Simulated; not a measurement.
# A two-dimensional sheet of Te₂W of the 1H type: a line through a two-coordinate scan, part 2 of 3

How does the energy of a two-dimensional sheet of Te₂W of the 1H type (3 atoms in the cell) vary with thickness: height of Te2 above Te3, all heights scaled alike, at lattice constant a of the sheet (both vectors scaled alike) = 3.451 Å?

DFT PBE+D3(BJ), scalar-relativistic, plane waves, PAW.

## (5) Grid point (3.451 Å, 3.490 Å)

Input file input.yaml:

```yaml
crystal:
  lattice:
    - [3.451, 0.0, 0.0]
    - [-1.7255, 2.9886536685, 0.0]
    - [0.0, 0.0, 32.0]
  atoms:
    - { symbol: W, position: [0.0, 0.0, 0.5] }
    - { symbol: Te, position: [0.3333333333, 0.6666666667, 0.55453125] }
    - { symbol: Te, position: [0.3333333333, 0.6666666667, 0.44546875] }
  periodic: [true, true, false]
basis:
  ecutwfc: 420
kpoints:
  mp_grid: { grid: [9, 9, 1] }
hamiltonian:
  xc: pbe
  pseudopotentials: { kind: paw, paw: { folder: soft_1 } }
  dispersion: d3bj
scf:
  occupations: { method: gaussian, width: 0.02 }
output:
  forces: true
  stress: true
  eigenvalues: true
```

On the command line:

```
dft run input.yaml --threads 1 --pin off --max-ram 3072MiB --backend cpu --events-out ev --progress --plain --runs-dir out
```

What it wrote:

```text
Warning: RAYON_NUM_THREADS=1 ignored (pool sized by the plan → 1); use --threads N
Engine: dft, x86_64-unknown-linux-gnu
Pseudopotentials: kind: paw
Pseudopotential: W, paw, valence charge 14, recommended cutoff 420 eV (normal), <dir>
Pseudopotential: Te, paw, valence charge 16, recommended cutoff 420 eV (normal), <dir>
Functional definition: PBE
  parameter kappa = 0.804
  parameter beta = 0.06672455060314922
  exchange = pbe_x(kappa = kappa, mu = beta*pi^2/3)
  correlation = pbe_c(beta = beta)
Crystal: 3 atoms, lattice volume = 330.043 Å³
Basis set: ecut = 420 eV, 6407 PW (Γ), exchange–correlation on 48×48×432 points (8 copies of the dense FFT grid, shifted against one another)
Bands: 28, of which v1, the nominal top of the filled ones, is band 23 counted from 1 (22 counted from 0)
Symmetry: 12 space group operations
Space group: P-6m2 (ITA 187), of the structure as read, at distance tolerance 6.9e-5 Å
k-points: 12 of 81 (time reversal used)
Non-local potential: W, projectors of the file, l = 0: 3, l = 1: 2, l = 2: 2, l = 3: 1
Non-local potential: Te, projectors of the file, l = 0: 2, l = 1: 2, l = 2: 2, l = 3: 1
PAW form: soft (Blöchl's): semilocal exchange-correlation on the pseudo side does not see the compensation charge
PAW one-centre angular grid: W, 590 points (default); XC on 64 Gauss nodes
PAW one-centre angular grid: Te, 590 points (default); XC on 64 Gauss nodes
Initial density: superposition of atomic densities (neutral atoms: chi_scale 0, normalization atom)
Initial wavefunctions: pseudopotential atomic-orbital guess
Functional: x = pbe(κ = 0.804, μ = 0.2195149727645171), c = pbe(β = 0.06672455060314922)
SCF iter   1: F=—  HF=-24347.668920 eV  |F-HF|=—  |Δ(HF+E_count)|=         —  Δρ=1.53e-2  dr2=2.96e0  ethr=3.10e-3  ⟨swp⟩=20.8  Hψ=2949  notcnv=0
preconditioner: auto → Resta (q_TF=auto, 1.965 Å⁻¹)  ε∞=2.1  [insulator: Δε(μ)=0.902 eV  Ē_g=8.123 eV  σ=0.020 eV  W_gap=1.00  n_scr=20 (ndim 8)  ℏωp=8.7 eV  f_vac=0.754  D(μ)=0.00/eV (n_scr^D=0)  ε∞_Penn≈2.1  vacuum switching on, ρ_ref=4.8e-3 e/Å³]
SCF iter   2: F=—  HF=-24347.503594 eV  |F-HF|=—  |Δ(HF+E_count)|=   1.65e-1  Δρ=1.52e-2  dr2=2.24e0  ethr=3.10e-3  ⟨swp⟩=4.7  Hψ=853  notcnv=0  defer=12
SCF iter   3: F=—  HF=-24347.203653 eV  |F-HF|=—  |Δ(HF+E_count)|=   3.00e-1  Δρ=5.74e-3  dr2=1.38e-1  ethr=3.10e-3  ⟨swp⟩=3.8  Hψ=597  notcnv=0  defer=12
SCF iter   4: F=—  HF=-24347.180096 eV  |F-HF|=—  |Δ(HF+E_count)|=   2.36e-2  Δρ=1.27e-3  dr2=2.99e-3  ethr=3.01e-4  ⟨swp⟩=3.7  Hψ=766  notcnv=0  defer=12
SCF iter   5: F=—  HF=-24347.179868 eV  |F-HF|=—  |Δ(HF+E_count)|=   2.28e-4  Δρ=3.83e-4  dr2=3.95e-4  ethr=6.51e-6  ⟨swp⟩=3.6  Hψ=724  notcnv=0  defer=12
SCF iter   6: F=—  HF=-24347.179948 eV  |F-HF|=—  |Δ(HF+E_count)|=   7.96e-5  Δρ=1.21e-4  dr2=5.02e-5  ethr=8.60e-7  ⟨swp⟩=3.2  Hψ=715  notcnv=0  defer=12
SCF iter   7: F=—  HF=-24347.179941 eV  |F-HF|=—  |Δ(HF+E_count)|=   6.68e-6  Δρ=1.60e-5  dr2=1.37e-6  ethr=1.09e-7  ⟨swp⟩=3.4  Hψ=700  notcnv=0  defer=12
SCF iter   8: F=—  HF=-24347.179942 eV  |F-HF|=—  |Δ(HF+E_count)|=   5.64e-7  Δρ=7.77e-6  dr2=2.13e-7  ethr=2.97e-9  ⟨swp⟩=3.8  Hψ=786  notcnv=0  defer=12
SCF iter   9: F=-24347.179942 eV  HF=-24347.179942 eV  |F-HF|=1.07e-8  |Δ(HF+E_count)|=   2.41e-8  Δρ=1.87e-6  dr2=1.64e-8  ethr=2.17e-10  ⟨swp⟩=20.8  Hψ=2010  notcnv=0
SCF 1 converged in 9 iterations: F = -24347.179942 eV  dr2 = 1.64e-8
SCF converged after 9 iterations
Free energy (F): -24347.179942 eV
Harris-Foulkes:  -24347.179942 eV  (|F-HF|=1.07e-8)
Internal energy: -24347.179942 eV  (E = F + TS)
E sigma→0 (E₀):  -24347.179942 eV
Fermi energy:    -4.192880 eV
--- Per-component energies (eV) ---
  E_band       = -1411.198138
  E_kinetic    = 774.683116
  E_local      = -119085.562052  (includes V_loc(G=0)·N_el)
  E_nonlocal   = 109.508498
  E_hartree    = 59094.038954
  E_xc         = -514.648907
  E_vxc        = -438.090633  (∫ρ·V_xc dr)
  E_paw        = -17923.746630  (= ΣΔE_a)
  E_vpaw       = -959.799886  (= ΣTr[D̂ρ^β])
  E_aug_tail   = 0.000338  (compensation charges beyond the density's cutoff)
  E_ewald      = 53199.775377
  E_disp       = -1.228636  (pairwise vdW)
  E_smearing   = -0.000000  (= −TS)
  E_closure    = -0.000000  (closes the sum)
  Σ components = -24347.179942   (vs F -24347.179942, Δ=0.00e0)
--- Forces (eV/Å), atoms counted from 1 ---
  atom   1  W      0.00000000     0.00000000     0.00000000
  atom   2  Te     0.00000000    -0.00000000     1.73697664
  atom   3  Te     0.00000000    -0.00000000    -1.73697664
  max |Σ_I F_I| component: 3.47e-17 eV/Å
--- 2D stress c σ (N/m, compression-positive) ---
        5.905830       0.000000       0.000000
        0.000000       5.905830       0.000000
        0.000000       0.000000       0.000000
  P = ½ c Tr σ = 5.9058 N/m
--- Band table (eV; the first three rows and the last of 12) ---
  k-point 0: bands = ["-78.4235", "-42.7395", "-42.7022", "-42.7022", "-41.3796", "-41.3796", "-41.3586", "-41.3586", "-41.3079", "-41.3079", "-41.2998", "-41.2850", "-41.2799", "-41.2799", "-18.3275", "-16.8857", "-10.7147", "-6.8069", "-6.8069", "-6.7688", "-5.7324", "-5.7324", "-5.3317", "-1.2669 (-1.2669°)", "-1.2669 (-1.2669°)", "-0.8589", "-0.8589", "-0.6785"]
  k-point 1: bands = ["-78.4229", "-42.7446", "-42.7158", "-42.7068", "-41.3765", "-41.3750", "-41.3608", "-41.3573", "-41.3082", "-41.3040", "-41.2990", "-41.2832", "-41.2819", "-41.2777", "-18.1257", "-16.7626", "-10.4948", "-7.2776", "-7.1125", "-6.6362", "-6.0053", "-5.6577", "-5.3555", "-1.8698", "-1.8401", "-1.2680 (-1.2680°)", "-1.0342", "-0.3526"]
  k-point 2: bands = ["-78.4214", "-42.7575", "-42.7502", "-42.7184", "-41.3685", "-41.3668", "-41.3664", "-41.3535", "-41.3090", "-41.3012", "-41.2914", "-41.2817", "-41.2787", "-41.2725", "-17.5529", "-16.4150", "-9.9239", "-8.3619", "-7.8796", "-6.5763", "-6.1789", "-5.9592", "-5.6312", "-2.8651", "-2.0951", "-2.0255", "-0.6183", "0.1484"]
  k-point 11: bands = ["-78.4179", "-42.8043", "-42.7869", "-42.7746", "-41.3652", "-41.3634", "-41.3594", "-41.3426", "-41.3164", "-41.3158", "-41.2728", "-41.2689", "-41.2586", "-41.2453", "-15.4728", "-15.2005", "-10.0973", "-9.9486", "-9.1832", "-8.1110", "-8.0722", "-6.6196", "-4.7892", "-3.5966", "-2.4855", "-1.5074", "-0.1645", "0.4003"]
  ° read free of the cell's end (the report's vacuum.weakly_bound_levels)
```

It took 12 s on 1 thread of Intel Xeon Platinum 8259CL at 2.50GHz (Skylake/Cascade Lake), shared host; peak memory 0.51 GiB.

From the log: gap on the mesh 1.19 eV; ionisation potential 4.79 eV; electron affinity 3.60 eV.

## (6) The run at (3.451 Å, 3.569 Å)

input.yaml: that of step 5 with these lines changed.

```diff
@@ -7,4 +7,4 @@
     - { symbol: W, position: [0.0, 0.0, 0.5] }
-    - { symbol: Te, position: [0.3333333333, 0.6666666667, 0.55453125] }
-    - { symbol: Te, position: [0.3333333333, 0.6666666667, 0.44546875] }
+    - { symbol: Te, position: [0.3333333333, 0.6666666667, 0.555765625] }
+    - { symbol: Te, position: [0.3333333333, 0.6666666667, 0.444234375] }
   periodic: [true, true, false]
```

On the command line:

```
dft run input.yaml --threads 1 --pin off --max-ram 3072MiB --backend cpu --events-out ev --progress --plain --runs-dir out
```

What it wrote:

```text
Warning: RAYON_NUM_THREADS=1 ignored (pool sized by the plan → 1); use --threads N
[... 9 set-up lines as earlier in the session ...]
Crystal: 3 atoms, lattice volume = 330.043 Å³
Basis set: ecut = 420 eV, 6407 PW (Γ), exchange–correlation on 48×48×432 points (8 copies of the dense FFT grid, shifted against one another)
Bands: 28, of which v1, the nominal top of the filled ones, is band 23 counted from 1 (22 counted from 0)
[... 2 set-up lines as earlier in the session ...]
k-points: 12 of 81 (time reversal used)
[... 8 set-up lines as earlier in the session ...]
SCF iter   1: F=—  HF=-24347.772410 eV  |F-HF|=—  |Δ(HF+E_count)|=         —  Δρ=1.49e-2  dr2=2.97e0  ethr=3.10e-3  ⟨swp⟩=20.1  Hψ=2910  notcnv=0
preconditioner: auto → Resta (q_TF=auto, 1.965 Å⁻¹)  ε∞=2.2  [insulator: Δε(μ)=1.003 eV  Ē_g=7.998 eV  σ=0.020 eV  W_gap=1.00  n_scr=20 (ndim 8)  ℏωp=8.7 eV  f_vac=0.752  D(μ)=0.00/eV (n_scr^D=0)  ε∞_Penn≈2.2  vacuum switching on, ρ_ref=4.6e-3 e/Å³]
SCF iter   2: F=—  HF=-24347.627462 eV  |F-HF|=—  |Δ(HF+E_count)|=   1.45e-1  Δρ=1.55e-2  dr2=2.42e0  ethr=3.10e-3  ⟨swp⟩=4.9  Hψ=882  notcnv=0  defer=12
SCF iter   3: F=—  HF=-24347.319530 eV  |F-HF|=—  |Δ(HF+E_count)|=   3.08e-1  Δρ=5.67e-3  dr2=1.57e-1  ethr=3.10e-3  ⟨swp⟩=3.9  Hψ=647  notcnv=0  defer=12
SCF iter   4: F=—  HF=-24347.288633 eV  |F-HF|=—  |Δ(HF+E_count)|=   3.09e-2  Δρ=1.43e-3  dr2=4.79e-3  ethr=3.41e-4  ⟨swp⟩=3.8  Hψ=688  notcnv=0  defer=12
SCF iter   5: F=—  HF=-24347.288193 eV  |F-HF|=—  |Δ(HF+E_count)|=   4.40e-4  Δρ=3.27e-4  dr2=4.17e-4  ethr=1.04e-5  ⟨swp⟩=3.8  Hψ=800  notcnv=0  defer=12
SCF iter   6: F=—  HF=-24347.288269 eV  |F-HF|=—  |Δ(HF+E_count)|=   7.54e-5  Δρ=6.84e-5  dr2=5.37e-5  ethr=9.07e-7  ⟨swp⟩=3.2  Hψ=567  notcnv=0  defer=12
SCF iter   7: F=—  HF=-24347.288258 eV  |F-HF|=—  |Δ(HF+E_count)|=   1.12e-5  Δρ=1.62e-5  dr2=1.60e-6  ethr=1.17e-7  ⟨swp⟩=3.0  Hψ=558  notcnv=0  defer=12
SCF iter   8: F=-24347.288258 eV  HF=-24347.288258 eV  |F-HF|=4.13e-8  |Δ(HF+E_count)|=   4.30e-7  Δρ=3.64e-6  dr2=6.58e-8  ethr=2.17e-10  ⟨swp⟩=19.6  Hψ=2759  notcnv=0
SCF 1 converged in 8 iterations: F = -24347.288258 eV  dr2 = 6.58e-8
SCF converged after 8 iterations
Free energy (F): -24347.288258 eV
Harris-Foulkes:  -24347.288258 eV  (|F-HF|=4.13e-8)
Internal energy: -24347.288258 eV  (E = F + TS)
E sigma→0 (E₀):  -24347.288258 eV
Fermi energy:    -4.061339 eV
--- Per-component energies (eV) ---
  E_band       = -1407.819408
  E_kinetic    = 772.513099
  E_local      = -118441.046122  (includes V_loc(G=0)·N_el)
  E_nonlocal   = 109.071526
  E_hartree    = 58773.854610
  E_xc         = -513.929195
  E_vxc        = -437.133274  (∫ρ·V_xc dr)
  E_paw        = -17923.232810  (= ΣΔE_a)
  E_vpaw       = -958.980797  (= ΣTr[D̂ρ^β])
  E_aug_tail   = 0.000332  (compensation charges beyond the density's cutoff)
  E_ewald      = 52876.697898
  E_disp       = -1.217595  (pairwise vdW)
  E_smearing   = -0.000000  (= −TS)
  E_closure    = 0.000000  (closes the sum)
  Σ components = -24347.288258   (vs F -24347.288258, Δ=0.00e0)
--- Forces (eV/Å), atoms counted from 1 ---
  atom   1  W      0.00000000     0.00000000     0.00000000
  atom   2  Te     0.00000000    -0.00000000     1.01714363
  atom   3  Te     0.00000000    -0.00000000    -1.01714363
  max |Σ_I F_I| component: 9.14e-17 eV/Å
--- 2D stress c σ (N/m, compression-positive) ---
        4.267846      -0.000000       0.000000
        0.000000       4.267846       0.000000
        0.000000       0.000000       0.000000
  P = ½ c Tr σ = 4.2678 N/m
--- Band table (eV; the first three rows and the last of 12) ---
  k-point 0: bands = ["-78.4086", "-42.7105", "-42.6491", "-42.6491", "-41.3221", "-41.3221", "-41.3051", "-41.3051", "-41.2526", "-41.2526", "-41.2442", "-41.2331", "-41.2304", "-41.2304", "-18.1537", "-16.8479", "-10.6090", "-6.8352", "-6.5694", "-6.5694", "-5.5558", "-5.5558", "-5.3602", "-1.2386 (-1.2386°)", "-1.2386 (-1.2386°)", "-0.8954", "-0.8954", "-0.7017"]
  k-point 1: bands = ["-78.4080", "-42.7145", "-42.6630", "-42.6536", "-41.3190", "-41.3185", "-41.3069", "-41.3034", "-41.2529", "-41.2493", "-41.2437", "-41.2316", "-41.2314", "-41.2286", "-17.9539", "-16.7206", "-10.3863", "-7.1007", "-7.0463", "-6.4016", "-5.8267", "-5.5696", "-5.3677", "-1.9098", "-1.8279", "-1.2913 (-1.2913°)", "-1.0261", "-0.3764"]
  k-point 2: bands = ["-78.4065", "-42.7244", "-42.6982", "-42.6648", "-41.3120", "-41.3115", "-41.3111", "-41.2989", "-41.2537", "-41.2469", "-41.2389", "-41.2291", "-41.2269", "-41.2244", "-17.3860", "-16.3604", "-9.8005", "-8.1664", "-7.7861", "-6.3939", "-5.9778", "-5.9557", "-5.5941", "-2.9085", "-2.1100", "-2.0207", "-0.6576", "0.1204"]
  k-point 11: bands = ["-78.4030", "-42.7484", "-42.7472", "-42.7262", "-41.3078", "-41.3061", "-41.3031", "-41.2886", "-41.2606", "-41.2604", "-41.2184", "-41.2170", "-41.2132", "-41.2011", "-15.3056", "-15.0961", "-9.9699", "-9.7891", "-9.0470", "-8.0775", "-7.9585", "-6.6341", "-4.7013", "-3.4214", "-2.5697", "-1.5143", "-0.2948", "0.3254"]
  ° read free of the cell's end (the report's vacuum.weakly_bound_levels)
```

It took 12 s on 1 thread of Intel Xeon Platinum 8259CL at 2.50GHz (Skylake/Cascade Lake), shared host; peak memory 0.51 GiB.

From the log: gap on the mesh 1.28 eV; ionisation potential 4.70 eV; electron affinity 3.42 eV.

## (7) Grid point (3.451 Å, 3.727 Å)

input.yaml: that of step 6 with these lines changed.

```diff
@@ -7,4 +7,4 @@
     - { symbol: W, position: [0.0, 0.0, 0.5] }
-    - { symbol: Te, position: [0.3333333333, 0.6666666667, 0.555765625] }
-    - { symbol: Te, position: [0.3333333333, 0.6666666667, 0.444234375] }
+    - { symbol: Te, position: [0.3333333333, 0.6666666667, 0.558234375] }
+    - { symbol: Te, position: [0.3333333333, 0.6666666667, 0.441765625] }
   periodic: [true, true, false]
```

On the command line:

```
dft run input.yaml --threads 1 --pin off --max-ram 3072MiB --backend cpu --events-out ev --progress --plain --runs-dir out
```

What it wrote:

```text
Warning: RAYON_NUM_THREADS=1 ignored (pool sized by the plan → 1); use --threads N
[... 9 set-up lines as earlier in the session ...]
Crystal: 3 atoms, lattice volume = 330.043 Å³
Basis set: ecut = 420 eV, 6407 PW (Γ), exchange–correlation on 48×48×432 points (8 copies of the dense FFT grid, shifted against one another)
Bands: 28, of which v1, the nominal top of the filled ones, is band 23 counted from 1 (22 counted from 0)
[... 2 set-up lines as earlier in the session ...]
k-points: 12 of 81 (time reversal used)
[... 8 set-up lines as earlier in the session ...]
SCF iter   1: F=—  HF=-24347.822445 eV  |F-HF|=—  |Δ(HF+E_count)|=         —  Δρ=1.43e-2  dr2=3.00e0  ethr=3.10e-3  ⟨swp⟩=19.8  Hψ=2924  notcnv=0
preconditioner: auto → Resta (q_TF=auto, 1.965 Å⁻¹)  ε∞=2.3  [insulator: Δε(μ)=1.201 eV  Ē_g=7.747 eV  σ=0.020 eV  W_gap=1.00  n_scr=20 (ndim 8)  ℏωp=8.7 eV  f_vac=0.747  D(μ)=0.00/eV (n_scr^D=0)  ε∞_Penn≈2.3  vacuum switching on, ρ_ref=4.4e-3 e/Å³]
SCF iter   2: F=—  HF=-24347.712077 eV  |F-HF|=—  |Δ(HF+E_count)|=   1.10e-1  Δρ=1.60e-2  dr2=2.79e0  ethr=3.10e-3  ⟨swp⟩=4.8  Hψ=839  notcnv=0  defer=11
SCF iter   3: F=—  HF=-24347.375216 eV  |F-HF|=—  |Δ(HF+E_count)|=   3.37e-1  Δρ=5.61e-3  dr2=1.80e-1  ethr=3.10e-3  ⟨swp⟩=3.8  Hψ=589  notcnv=0  defer=12
SCF iter   4: F=—  HF=-24347.347492 eV  |F-HF|=—  |Δ(HF+E_count)|=   2.77e-2  Δρ=1.54e-3  dr2=5.11e-3  ethr=3.91e-4  ⟨swp⟩=3.5  Hψ=719  notcnv=0  defer=12
SCF iter   5: F=—  HF=-24347.347708 eV  |F-HF|=—  |Δ(HF+E_count)|=   2.16e-4  Δρ=4.92e-4  dr2=4.91e-4  ethr=1.11e-5  ⟨swp⟩=3.2  Hψ=656  notcnv=0  defer=12
SCF iter   6: F=—  HF=-24347.347818 eV  |F-HF|=—  |Δ(HF+E_count)|=   1.10e-4  Δρ=9.94e-5  dr2=4.17e-5  ethr=1.07e-6  ⟨swp⟩=3.5  Hψ=663  notcnv=0  defer=12
SCF iter   7: F=—  HF=-24347.347819 eV  |F-HF|=—  |Δ(HF+E_count)|=   1.43e-6  Δρ=1.91e-5  dr2=1.58e-6  ethr=9.06e-8  ⟨swp⟩=4.0  Hψ=770  notcnv=0  defer=12
SCF iter   8: F=-24347.347820 eV  HF=-24347.347820 eV  |F-HF|=1.86e-8  |Δ(HF+E_count)|=   9.06e-7  Δρ=3.70e-6  dr2=6.55e-8  ethr=2.17e-10  ⟨swp⟩=19.0  Hψ=2540  notcnv=0
SCF 1 converged in 8 iterations: F = -24347.347820 eV  dr2 = 6.55e-8
SCF converged after 8 iterations
Free energy (F): -24347.347820 eV
Harris-Foulkes:  -24347.347820 eV  (|F-HF|=1.86e-8)
Internal energy: -24347.347820 eV  (E = F + TS)
E sigma→0 (E₀):  -24347.347820 eV
Fermi energy:    -3.928761 eV
--- Per-component energies (eV) ---
  E_band       = -1401.991135
  E_kinetic    = 768.555826
  E_local      = -117147.488100  (includes V_loc(G=0)·N_el)
  E_nonlocal   = 108.281584
  E_hartree    = 58130.711785
  E_xc         = -512.574846
  E_vxc        = -435.325904  (∫ρ·V_xc dr)
  E_paw        = -17922.247421  (= ΣΔE_a)
  E_vpaw       = -957.397092  (= ΣTr[D̂ρ^β])
  E_aug_tail   = 0.000326  (compensation charges beyond the density's cutoff)
  E_ewald      = 52228.608530
  E_disp       = -1.195504  (pairwise vdW)
  E_smearing   = -0.000000  (= −TS)
  E_closure    = 0.000000  (closes the sum)
  Σ components = -24347.347820   (vs F -24347.347820, Δ=0.00e0)
--- Forces (eV/Å), atoms counted from 1 ---
  atom   1  W      0.00000000     0.00000000     0.00000000
  atom   2  Te     0.00000000    -0.00000000    -0.22047070
  atom   3  Te     0.00000000    -0.00000000     0.22047070
  max |Σ_I F_I| component: 6.59e-17 eV/Å
--- 2D stress c σ (N/m, compression-positive) ---
        1.483066      -0.000000       0.000000
        0.000000       1.483066       0.000000
        0.000000       0.000000       0.000000
  P = ½ c Tr σ = 1.4831 N/m
--- Band table (eV; the first three rows and the last of 12) ---
  k-point 0: bands = ["-78.3965", "-42.6739", "-42.5722", "-42.5722", "-41.2272", "-41.2272", "-41.2164", "-41.2164", "-41.1623", "-41.1623", "-41.1551", "-41.1486", "-41.1484", "-41.1484", "-17.8457", "-16.7741", "-10.4251", "-6.9553", "-6.1430", "-6.1430", "-5.4157", "-5.2250", "-5.2250", "-1.1972 (-1.1972°)", "-1.1972 (-1.1972°)", "-0.9693", "-0.9693", "-0.7584"]
  k-point 1: bands = ["-78.3959", "-42.6759", "-42.5864", "-42.5764", "-41.2250", "-41.2241", "-41.2177", "-41.2143", "-41.1627", "-41.1601", "-41.1551", "-41.1483", "-41.1473", "-41.1469", "-17.6498", "-16.6393", "-10.1982", "-7.1106", "-6.6276", "-5.9795", "-5.4911", "-5.3918", "-5.3665", "-1.9962", "-1.8192", "-1.3426 (-1.3426°)", "-1.0257", "-0.4331"]
  k-point 2: bands = ["-78.3945", "-42.6811", "-42.6224", "-42.5870", "-41.2212", "-41.2206", "-41.2163", "-41.2086", "-41.1634", "-41.1591", "-41.1536", "-41.1446", "-41.1436", "-41.1423", "-17.0911", "-16.2565", "-9.5907", "-7.8041", "-7.6240", "-6.0495", "-5.9923", "-5.5530", "-5.5262", "-3.0047", "-2.1541", "-2.0237", "-0.7491", "0.0475"]
  k-point 11: bands = ["-78.3911", "-42.6932", "-42.6664", "-42.6548", "-41.2132", "-41.2117", "-41.2100", "-41.1995", "-41.1700", "-41.1697", "-41.1384", "-41.1328", "-41.1316", "-41.1285", "-15.0168", "-14.9012", "-9.7274", "-9.4887", "-8.7987", "-8.0101", "-7.7447", "-6.6534", "-4.5633", "-3.1260", "-2.7400", "-1.5671", "-0.5438", "0.1556"]
  ° read free of the cell's end (the report's vacuum.weakly_bound_levels)
```

Run time: 11 s. Hardware: 1 thread of Intel Xeon Platinum 8259CL at 2.50GHz (Skylake/Cascade Lake), shared host; peak memory 0.51 GiB.

Read from this run: gap on the mesh 1.27 eV; ionisation potential 4.56 eV; electron affinity 3.29 eV.

[end of part 2 of 3]
